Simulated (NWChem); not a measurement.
System: sulfolane (C4H8O2S); SMILES C1S(CCC1)(=O)=O

```xyz
15

O      1.1809     0.4924     1.5188
S      0.0000     0.0000     0.7903
O     -1.1809    -0.4924     1.5188
C     -0.5280     1.2559    -0.4507
C      0.0496     0.7709    -1.7848
C     -0.0496    -0.7709    -1.7848
C      0.5280    -1.2559    -0.4507
H     -1.6212     1.2542    -0.4450
H     -0.1542     2.2253    -0.1154
H     -0.4899     1.2106    -2.6295
H      1.0997     1.0750    -1.8694
H      0.4899    -1.2106    -2.6295
H     -1.0997    -1.0750    -1.8694
H      0.1542    -2.2253    -0.1154
H      1.6212    -1.2542    -0.4450
```
Atoms are numbered in this order, from 1.

All runs: NWChem. Pople sets run with spherical d functions. Geometry: optimised at B3LYP/6-31G* (spherical d).

**Question.** Taking PBE0/6-311++G** as the yardstick, which of these has the fewest basis functions while keeping “dipole (D)” within 0.2 D of it: PBE0/STO-3G; PBE0/6-31+G*; PBE0/6-31G*; PBE0/6-311G**; PBE0/3-21G?

**Answer.** PBE0/3-21G (a larger set in the list lies outside the tolerance).
| level | basis functions | dipole (D) |
|---|---|---|
| PBE0/STO-3G | 47 | 3.37 |
| PBE0/3-21G | 83 | 5.59 |
| PBE0/6-31G* | 118 | 5.30 |
| PBE0/6-31+G* | 146 | 5.62 |
| PBE0/6-311G** | 182 | 5.67 |
| PBE0/6-311++G** | 218 | 5.67 |

The yardstick is one finite set, not the basis-set limit.
